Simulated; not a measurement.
# GePd: the cost of one run

Method: reference: DFT r2SCAN, plane waves, PAW, scalar-relativistic, no spin polarisation.

### 1 The system as given

The structure is cubic, space group Pm-3m (No. 221). The conventional cell has a = 3.054 Å, b = 3.054 Å, c = 3.054 Å, α = 90.00°, β = 90.00°, γ = 90.00°. Ge (site symmetry m-3m) is surrounded by 8 Pd at 2.64 Å. Pd (site symmetry m-3m) is surrounded by 8 Ge at 2.64 Å.

Structure file:

```cif
data_structure
_symmetry_space_group_name_H-M 'P 1'
_symmetry_Int_Tables_number 1
_cell_length_a 3.0538
_cell_length_b 3.0538
_cell_length_c 3.0538
_cell_angle_alpha 90.000
_cell_angle_beta 90.000
_cell_angle_gamma 90.000
_cell_volume 28.48
loop_
_atom_site_label
_atom_site_type_symbol
_atom_site_fract_x
_atom_site_fract_y
_atom_site_fract_z
_atom_site_occupancy
Ge1 Ge 0.00000 0.00000 0.00000 1
Pd1 Pd 0.50000 0.50000 0.50000 1
```

### 2 Baseline

Input file input.yaml:

```yaml
crystal:
  lattice:
    - [3.053814, 0.0, 0.0]
    - [0.0, 3.053814, 0.0]
    - [0.0, 0.0, 3.053814]
  atoms:
    - { symbol: Ge, position: [0.0, 0.0, 0.0] }
    - { symbol: Pd, position: [0.5, 0.5, 0.5] }
  symmetry: { tolerance: 0.0003 }
kpoints:
  mp_grid: { grid: [6, 6, 6], shift: [0, 0, 0] }
magnetization:
  spin_polarized: false
scf:
  occupations: { method: fermi_dirac }
hamiltonian:
  pseudopotentials: { kind: paw }
  xc: r2scan
basis:
  ecutwfc: 500
output:
  forces: true
  stress: true
  eigenvalues: true
relax:
  max_steps: 40
  cell: {}
```

Command:

```
dft run input.yaml --threads 1 --pin off --max-ram 2560MiB --backend cpu --events-out ev --progress --plain --runs-dir out
```

**Question.** How long does this run take on 1 thread of an Arm CPU, shared host, and how much memory does it need?

About 11 s, with a peak of 0.36 GiB.
